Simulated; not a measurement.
# CdS: a closer look at a trial structure, part 2 of 3

The task, for CdS: see whether it has a gap, which orbitals make up the states near it and how charge is shared, tighten the relaxation, compute its phonons and get its elastic tensor.

DFT PBE, scalar-relativistic, plane waves, PAW. The steps go on from the part before.

## Step 5: Force constants and dispersion

File input.yaml:

```yaml
crystal:
  lattice:
    - [3.877156417, 0.0, 0.0]
    - [-1.9385782085, 3.3577159516, 0.0]
    - [0.0, 0.0, 6.4775127878]
  atoms:
    - { symbol: Cd, position: [0.0, 0.0, 0.0] }
    - { symbol: Cd, position: [0.0, 0.0, 0.5] }
    - { symbol: S, position: [0.3333333333, 0.6666666667, 0.25] }
    - { symbol: S, position: [0.6666666667, 0.3333333333, 0.75] }
basis:
  ecutwfc: 420
kpoints:
  mp_grid: { grid: [12, 12, 6] }
hamiltonian:
  xc: pbe
scf:
  occupations: { method: fixed }
output:
  eigenvalues: true
phonons:
  method: dfpt
  dielectric: true
  rigid_motions: translations
  eigenvectors: true
  qmesh: [2, 2, 1]
  temperatures: { t_max: 1000, t_step: 100 }
  qpath:
    path:
      - [[0.0, 0.0, 0.0], [0.5, 0.0, 0.0], [0.33333333, 0.33333333, 0.0], [0.0, 0.0, 0.0], [0.0, 0.0, 0.5], [0.5, 0.0, 0.5], [0.33333333, 0.33333333, 0.5], [0.0, 0.0, 0.5]]
      - [[0.5, 0.0, 0.5], [0.5, 0.0, 0.0]]
      - [[0.33333333, 0.33333333, 0.5], [0.33333333, 0.33333333, 0.0]]
    npoints: 8
```

Launch:

```bash
$ dft run input.yaml --threads 1 --pin off --max-ram 2048MiB --backend cpu --events-out ev --progress --plain --runs-dir out
```

Output:

```text
Warning: phonons: the dynamical matrix that this run interpolates holds no multipole term above the dipole-dipole one, and a site of this crystal is no centre of inversion, so its interpolated transverse optical and acoustic branches and sound speeds can stay off near Gamma, and the density of states and the thermodynamics with them. What a run solves at a wave vector of phonons.qpoints, Gamma apart, where the deck admits one, is free of this, and under fd what a larger phonons.supercell samples
Warning: RAYON_NUM_THREADS=1 ignored (pool sized by the plan → 1); use --threads N
Engine: dft, aarch64-unknown-linux-gnu
Pseudopotentials: kind: paw
Pseudopotential: Cd, paw, valence charge 20, recommended cutoff 420 eV (normal), Cd.paw
Pseudopotential: S, paw, valence charge 6, recommended cutoff 420 eV (normal), S.paw
Functional definition: PBE
  parameter kappa = 0.804
  parameter beta = 0.06672455060314922
  exchange = pbe_x(kappa = kappa, mu = beta*pi^2/3)
  correlation = pbe_c(beta = beta)
Crystal: 4 atoms, lattice volume = 84.327 Å³
Basis set: ecut = 420 eV, 1677 PW (Γ), exchange–correlation on 54×54×96 points (8 copies of the dense FFT grid, shifted against one another)
Bands: 32, of which v1, the nominal top of the filled ones, is band 26 counted from 1 (25 counted from 0)
Symmetry: 24 space group operations
k-points: 242 of 864 (irreducible under 2 space group operations, time reversal used)
Non-local potential: Cd, projectors of the file, l = 0: 3, l = 1: 2, l = 2: 2, l = 3: 1
Non-local potential: S, projectors of the file, l = 0: 2, l = 1: 2, l = 2: 2
PAW form: soft (Blöchl's): semilocal exchange-correlation on the pseudo side does not see the compensation charge
PAW one-centre angular grid: Cd, 590 points (default); XC on 64 Gauss nodes
PAW one-centre angular grid: S, 110 points (default); XC on 64 Gauss nodes
Initial density: superposition of atomic densities (neutral atoms: chi_scale 0, normalization atom), corrected by the library's trained network
Initial wavefunctions: pseudopotential atomic-orbital guess
Functional: x = pbe(κ = 0.804, μ = 0.2195149727645171), c = pbe(β = 0.06672455060314922)
SCF iter   1: F=—  HF=-18314.952684 eV  |F-HF|=—  |Δ(HF+E_count)|=         —  Δρ=1.22e-3  dr2=1.50e-3  ethr=1.77e-3  ⟨swp⟩=4.5  Hψ=25789  notcnv=0  defer=965
preconditioner: auto → Resta (q_TF=auto, 2.517 Å⁻¹)  ε∞=5.4  [insulator: Δε(μ)=0.560 eV  Ē_g=11.622 eV  n_scr=22 (ndim 8)  ℏωp=24.3 eV  f_vac=0.022  ε∞_Penn≈5.4]
SCF iter   2: F=—  HF=-18314.953100 eV  |F-HF|=—  |Δ(HF+E_count)|=   4.16e-4  Δρ=6.50e-4  dr2=4.41e-4  ethr=2.88e-6  ⟨swp⟩=2.0  Hψ=14503  notcnv=0  defer=968
SCF iter   3: F=—  HF=-18314.953087 eV  |F-HF|=—  |Δ(HF+E_count)|=   1.27e-5  Δρ=1.72e-4  dr2=4.27e-5  ethr=8.48e-7  ⟨swp⟩=2.0  Hψ=11848  notcnv=0  defer=968
SCF iter   4: F=—  HF=-18314.953083 eV  |F-HF|=—  |Δ(HF+E_count)|=   4.01e-6  Δρ=6.39e-5  dr2=3.02e-6  ethr=8.21e-8  ⟨swp⟩=2.0  Hψ=11699  notcnv=0  defer=405
SCF iter   5: F=—  HF=-18314.953094 eV  |F-HF|=—  |Δ(HF+E_count)|=   1.13e-5  Δρ=2.75e-5  dr2=4.45e-7  ethr=5.80e-9  ⟨swp⟩=2.3  Hψ=13003  notcnv=0  defer=401
SCF iter   6: F=—  HF=-18314.953094 eV  |F-HF|=—  |Δ(HF+E_count)|=   5.83e-8  Δρ=5.48e-6  dr2=2.19e-8  ethr=8.55e-10  ⟨swp⟩=2.0  Hψ=12993  notcnv=0  defer=401
SCF iter   7: F=—  HF=-18314.953095 eV  |F-HF|=—  |Δ(HF+E_count)|=   5.12e-8  Δρ=1.10e-6  dr2=1.48e-9  ethr=4.21e-11  ⟨swp⟩=2.0  Hψ=11699  notcnv=0  defer=401
SCF iter   8: F=—  HF=-18314.953095 eV  |F-HF|=—  |Δ(HF+E_count)|=   1.93e-9  Δρ=3.38e-7  dr2=1.14e-10  ethr=2.84e-12  ⟨swp⟩=2.0  Hψ=11643  notcnv=0  defer=401
SCF iter   9: F=-18314.953095 eV  HF=-18314.953095 eV  |F-HF|=7.28e-12  |Δ(HF+E_count)|=  6.18e-11  Δρ=5.23e-8  dr2=2.99e-12  ethr=1.00e-12  ⟨swp⟩=10.9  Hψ=44088  notcnv=0
SCF 1 converged in 9 iterations: F = -18314.953095 eV  dr2 = 2.99e-12
DFPT response loops at Γ: preconditioner auto → Resta (q_TF=auto, 2.517 Å⁻¹)  ε∞=10.5 (no band partly filled); β = 1.00, the filter's whole step (`scf.mixing.beta` (0.50) is not read by the response loops at its default; to damp them type it under 1.00, their step now; it binds the ground state too); Broyden in place of MSR1
the response loops of the zone centre start from zero, take more passes and end by a threshold: the memory limit or budget leaves too little room for the subspace of the ground state's own states beside the solves, or none could be made (phonons.method)
── the response to a field inside a basis, on 14×14×8 k-points: an SCF that follows is theirs, and a resumed run solves both again ──
Bands: 27, of which v1, the nominal top of the filled ones, is band 26 counted from 1 (25 counted from 0)
k-points: 224 of 1568 (irreducible under 8 space group operations)
Initial density: handed on by an earlier stage of this run
Initial wavefunctions: pseudopotential atomic-orbital guess (no wavefunctions were taken with the density)
Eigensolver: Dense (224 Hₖ)
SCF iter   1: F=—  HF=-18314.932551 eV  |F-HF|=—  |Δ(HF+E_count)|=         —  Δρ=3.12e-4  dr2=1.26e-5  ethr=1.00e-1
preconditioner: auto → Resta (q_TF=auto, 2.517 Å⁻¹)  ε∞=8.6  [insulator: Δε(μ)=0.821 eV  Ē_g=8.775 eV  n_scr=22 (ndim 8)  ℏωp=24.3 eV  f_vac=0.022  ε∞_Penn≈8.6]
SCF iter   2: F=—  HF=-18314.932561 eV  |F-HF|=—  |Δ(HF+E_count)|=   1.09e-5  Δρ=1.63e-4  dr2=4.58e-6  ethr=2.42e-8
SCF iter   3: F=—  HF=-18314.932566 eV  |F-HF|=—  |Δ(HF+E_count)|=   5.06e-6  Δρ=2.88e-5  dr2=1.53e-7  ethr=8.80e-9
SCF iter   4: F=-18314.932567 eV  HF=-18314.932567 eV  |F-HF|=1.36e-8  |Δ(HF+E_count)|=   9.53e-8  Δρ=4.13e-6  dr2=1.19e-8  ethr=2.94e-10
SCF 1 converged in 4 iterations: F = -18314.932567 eV  dr2 = 1.19e-8
DFPT response loops at Γ: preconditioner auto → Resta (q_TF=auto, 2.517 Å⁻¹)  ε∞=8.5 (no band partly filled); β = 1.00, the filter's whole step (`scf.mixing.beta` (0.50) is not read by the response loops at its default; to damp them type it under 1.00, their step now; it binds the ground state too); Broyden in place of MSR1
Step cancelled. What follows is not a result of the run: it is the report of the run's own solve, on kpoints, which converged after 9 SCF iterations.
Free energy (F): -18314.953095 eV
Harris-Foulkes:  -18314.953095 eV  (|F-HF|=7.28e-12)
Internal energy: -18314.953095 eV  (E = F + TS)
E sigma→0 (E₀):  -18314.953095 eV
Fermi energy:    9.250830 eV
--- Per-component energies (eV) ---
  E_band       = -903.355111
  E_kinetic    = 1221.732006
  E_local      = -7291.611909  (includes V_loc(G=0)·N_el)
  E_nonlocal   = 126.315342
  E_hartree    = 3375.374051
  E_xc         = -546.651448
  E_vxc        = -616.787122  (∫ρ·V_xc dr)
  E_paw        = -9369.379757  (= ΣΔE_a)
  E_vpaw       = -1093.751657  (= ΣTr[D̂ρ^β])
  E_aug_tail   = 0.000032  (compensation charges beyond the density's cutoff)
  E_ewald      = -5830.731410
  E_smearing   = -0.000000  (= −TS)
  E_closure    = -0.000000  (closes the sum)
  Σ components = -18314.953095   (vs F -18314.953095, Δ=0.00e0)
--- Band table (eV; the first three rows and the last of 242) ---
  k-point 0: bands = ["-92.3700", "-92.3695", "-53.4566", "-53.4448", "-53.4426", "-53.4426", "-53.4417", "-53.4417", "-3.4042", "-2.3828", "1.2314", "1.2926", "1.2926", "1.6053", "1.6067", "1.6067", "1.6214", "1.6214", "1.8557", "1.8557", "4.5212", "8.3996", "8.5135", "8.5135", "9.2508", "9.2508", "9.7974", "12.6647", "15.9413", "15.9413", "16.2179", "18.0056"]
  k-point 1: bands = ["-92.3700", "-92.3695", "-53.4558", "-53.4456", "-53.4425", "-53.4425", "-53.4418", "-53.4418", "-3.3488", "-2.4700", "1.2673", "1.3175", "1.3175", "1.6049", "1.6049", "1.6050", "1.6178", "1.6178", "1.8303", "1.8303", "4.6669", "7.7465", "8.5690", "8.5690", "9.2077", "9.2077", "10.4485", "12.6883", "15.9765", "15.9765", "16.0508", "17.5014"]
  k-point 2: bands = ["-92.3699", "-92.3696", "-53.4537", "-53.4478", "-53.4424", "-53.4424", "-53.4419", "-53.4419", "-3.1904", "-2.6893", "1.3625", "1.3851", "1.3851", "1.5546", "1.5546", "1.5723", "1.6502", "1.6502", "1.7689", "1.7689", "5.1099", "6.7464", "8.7163", "8.7163", "9.0852", "9.0852", "11.4233", "12.6320", "15.8258", "16.1112", "16.1112", "16.6349"]
  k-point 241: bands = ["-92.3697", "-92.3697", "-53.4506", "-53.4506", "-53.4431", "-53.4431", "-53.4427", "-53.4427", "-2.4500", "-2.4500", "1.3995", "1.3995", "1.5924", "1.5924", "1.6187", "1.6187", "1.7361", "1.7361", "2.0296", "2.0296", "5.1978", "5.1978", "6.5982", "6.5982", "8.6326", "8.6326", "12.5463", "12.5463", "14.5121", "14.5121", "16.5316", "16.5316"]
End of that report.
Error: SIGTERM received: cancelled by the caller after 85 completed visits to k-points in the stopped stage of the field's basis
```

Run time: 17 min. Hardware: 1 thread of Arm Neoverse V1, shared host.

Time ran out before the run ended; nothing from it is used below.

## Step 6: Phonons at the zone centre

input.yaml: that of step 5 with these lines changed.

```diff
@@ -25,9 +25 @@
   eigenvectors: true
-  qmesh: [2, 2, 1]
-  temperatures: { t_max: 1000, t_step: 100 }
-  qpath:
-    path:
-      - [[0.0, 0.0, 0.0], [0.5, 0.0, 0.0], [0.33333333, 0.33333333, 0.0], [0.0, 0.0, 0.0], [0.0, 0.0, 0.5], [0.5, 0.0, 0.5], [0.33333333, 0.33333333, 0.5], [0.0, 0.0, 0.5]]
-      - [[0.5, 0.0, 0.5], [0.5, 0.0, 0.0]]
-      - [[0.33333333, 0.33333333, 0.5], [0.33333333, 0.33333333, 0.0]]
-    npoints: 8
```

Launch:

```bash
$ dft run input.yaml --threads 1 --pin off --max-ram 2048MiB --backend cpu --events-out ev --progress --plain --runs-dir out
```

Output:

```text
Warning: RAYON_NUM_THREADS=1 ignored (pool sized by the plan → 1); use --threads N
Engine: dft, aarch64-unknown-linux-gnu
Pseudopotentials: kind: paw
Pseudopotential: Cd, paw, valence charge 20, recommended cutoff 420 eV (normal), Cd.paw
Pseudopotential: S, paw, valence charge 6, recommended cutoff 420 eV (normal), S.paw
Functional definition: PBE
  parameter kappa = 0.804
  parameter beta = 0.06672455060314922
  exchange = pbe_x(kappa = kappa, mu = beta*pi^2/3)
  correlation = pbe_c(beta = beta)
Crystal: 4 atoms, lattice volume = 84.327 Å³
Basis set: ecut = 420 eV, 1677 PW (Γ), exchange–correlation on 54×54×96 points (8 copies of the dense FFT grid, shifted against one another)
Bands: 32, of which v1, the nominal top of the filled ones, is band 26 counted from 1 (25 counted from 0)
Symmetry: 24 space group operations
k-points: 242 of 864 (irreducible under 2 space group operations, time reversal used)
Non-local potential: Cd, projectors of the file, l = 0: 3, l = 1: 2, l = 2: 2, l = 3: 1
Non-local potential: S, projectors of the file, l = 0: 2, l = 1: 2, l = 2: 2
PAW form: soft (Blöchl's): semilocal exchange-correlation on the pseudo side does not see the compensation charge
PAW one-centre angular grid: Cd, 590 points (default); XC on 64 Gauss nodes
PAW one-centre angular grid: S, 110 points (default); XC on 64 Gauss nodes
Initial density: superposition of atomic densities (neutral atoms: chi_scale 0, normalization atom), corrected by the library's trained network
Initial wavefunctions: pseudopotential atomic-orbital guess
Functional: x = pbe(κ = 0.804, μ = 0.2195149727645171), c = pbe(β = 0.06672455060314922)
SCF iter   1: F=—  HF=-18314.952684 eV  |F-HF|=—  |Δ(HF+E_count)|=         —  Δρ=1.22e-3  dr2=1.50e-3  ethr=1.77e-3  ⟨swp⟩=4.5  Hψ=25789  notcnv=0  defer=965
preconditioner: auto → Resta (q_TF=auto, 2.517 Å⁻¹)  ε∞=5.4  [insulator: Δε(μ)=0.560 eV  Ē_g=11.622 eV  n_scr=22 (ndim 8)  ℏωp=24.3 eV  f_vac=0.022  ε∞_Penn≈5.4]
SCF iter   2: F=—  HF=-18314.953100 eV  |F-HF|=—  |Δ(HF+E_count)|=   4.16e-4  Δρ=6.50e-4  dr2=4.41e-4  ethr=2.88e-6  ⟨swp⟩=2.0  Hψ=14503  notcnv=0  defer=968
SCF iter   3: F=—  HF=-18314.953087 eV  |F-HF|=—  |Δ(HF+E_count)|=   1.27e-5  Δρ=1.72e-4  dr2=4.27e-5  ethr=8.48e-7  ⟨swp⟩=2.0  Hψ=11848  notcnv=0  defer=968
SCF iter   4: F=—  HF=-18314.953083 eV  |F-HF|=—  |Δ(HF+E_count)|=   4.01e-6  Δρ=6.39e-5  dr2=3.02e-6  ethr=8.21e-8  ⟨swp⟩=2.0  Hψ=11699  notcnv=0  defer=405
SCF iter   5: F=—  HF=-18314.953094 eV  |F-HF|=—  |Δ(HF+E_count)|=   1.13e-5  Δρ=2.75e-5  dr2=4.45e-7  ethr=5.80e-9  ⟨swp⟩=2.3  Hψ=13003  notcnv=0  defer=401
SCF iter   6: F=—  HF=-18314.953094 eV  |F-HF|=—  |Δ(HF+E_count)|=   5.83e-8  Δρ=5.48e-6  dr2=2.19e-8  ethr=8.55e-10  ⟨swp⟩=2.0  Hψ=12993  notcnv=0  defer=401
SCF iter   7: F=—  HF=-18314.953095 eV  |F-HF|=—  |Δ(HF+E_count)|=   5.12e-8  Δρ=1.10e-6  dr2=1.48e-9  ethr=4.21e-11  ⟨swp⟩=2.0  Hψ=11699  notcnv=0  defer=401
SCF iter   8: F=—  HF=-18314.953095 eV  |F-HF|=—  |Δ(HF+E_count)|=   1.93e-9  Δρ=3.38e-7  dr2=1.14e-10  ethr=2.84e-12  ⟨swp⟩=2.0  Hψ=11643  notcnv=0  defer=401
SCF iter   9: F=-18314.953095 eV  HF=-18314.953095 eV  |F-HF|=7.28e-12  |Δ(HF+E_count)|=  6.18e-11  Δρ=5.23e-8  dr2=2.99e-12  ethr=1.00e-12  ⟨swp⟩=10.9  Hψ=44088  notcnv=0
SCF 1 converged in 9 iterations: F = -18314.953095 eV  dr2 = 2.99e-12
DFPT response loops at Γ: preconditioner auto → Resta (q_TF=auto, 2.517 Å⁻¹)  ε∞=10.5 (no band partly filled); β = 1.00, the filter's whole step (`scf.mixing.beta` (0.50) is not read by the response loops at its default; to damp them type it under 1.00, their step now; it binds the ground state too); Broyden in place of MSR1
the response loops of the zone centre start from zero, take more passes and end by a threshold: the memory limit or budget leaves too little room for the subspace of the ground state's own states beside the solves, or none could be made (phonons.method)
```

Wall time 5.8 min (1 thread of Arm Neoverse V1, shared host).

Time ran out before the run ended; nothing from it is used below.

[end of part 2 of 3]
